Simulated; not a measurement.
# TmP: the cost of one run

Computed with an electronic-structure code (DFT PBE, scalar-relativistic, plane waves, PAW; 4f electrons in the core of a trivalent norm-conserving potential, unless a step's input says otherwise).

**1. Starting point**

It takes space group F-43m (No. 216, cubic). Conventional cell: a = 5.730 Å, b = 5.730 Å, c = 5.730 Å, α = 90.00°, β = 90.00°, γ = 90.00°. Around Tm (site symmetry -43m) lie 4 P at 2.48 Å. Around P (site symmetry -43m) lie 4 Tm at 2.48 Å.

As a file:

```cif
data_structure
_symmetry_space_group_name_H-M 'P 1'
_symmetry_Int_Tables_number 1
_cell_length_a 4.0517
_cell_length_b 4.0517
_cell_length_c 4.0517
_cell_angle_alpha 60.000
_cell_angle_beta 60.000
_cell_angle_gamma 60.000
_cell_volume 47.03
loop_
_atom_site_label
_atom_site_type_symbol
_atom_site_fract_x
_atom_site_fract_y
_atom_site_fract_z
_atom_site_occupancy
Tm1 Tm 0.00000 0.00000 0.00000 1
P1 P 0.25000 0.25000 0.25000 1
```

A structure generator made this guess: species swapped into a database cell of CdS (F-43m, No. 216), with Tm on the Cd sites and P on the S sites. Lengths come from tabulated atomic sizes and are only a guess.

**2. The guess as it stands, on a coarse mesh**

The input, input.yaml:

```yaml
crystal:
  lattice:
    - [0.0, 2.86501288, 2.86501288]
    - [2.86501288, 0.0, 2.86501288]
    - [2.86501288, 2.86501288, 0.0]
  atoms:
    - { symbol: Tm, position: [0.0, 0.0, 0.0] }
    - { symbol: P, position: [0.25, 0.25, 0.25] }
basis:
  ecutwfc: 690
kpoints:
  mp_grid: { grid: [6, 6, 6] }
hamiltonian:
  xc: pbe
  pseudopotentials:
    kind: paw
    paw: { Tm: "pseudopotentials/pbe/nc/lanthanide_3plus/Tm.nc.paw" }
scf:
  occupations: { method: gaussian, width: 0.1 }
  lower_state_search: "off"
output:
  forces: true
  stress: true
  eigenvalues: true
```

Launch:

```sh
$ dft run input.yaml --threads 1 --pin off --max-ram 2560MiB --backend cpu --events-out ev --progress --plain --runs-dir out
```

Q: Estimate wall time and peak memory on 1 thread of Intel Xeon at 2.50GHz (Skylake/Cascade Lake), shared host.

About 4.3 s, with a peak of 0.32 GiB.
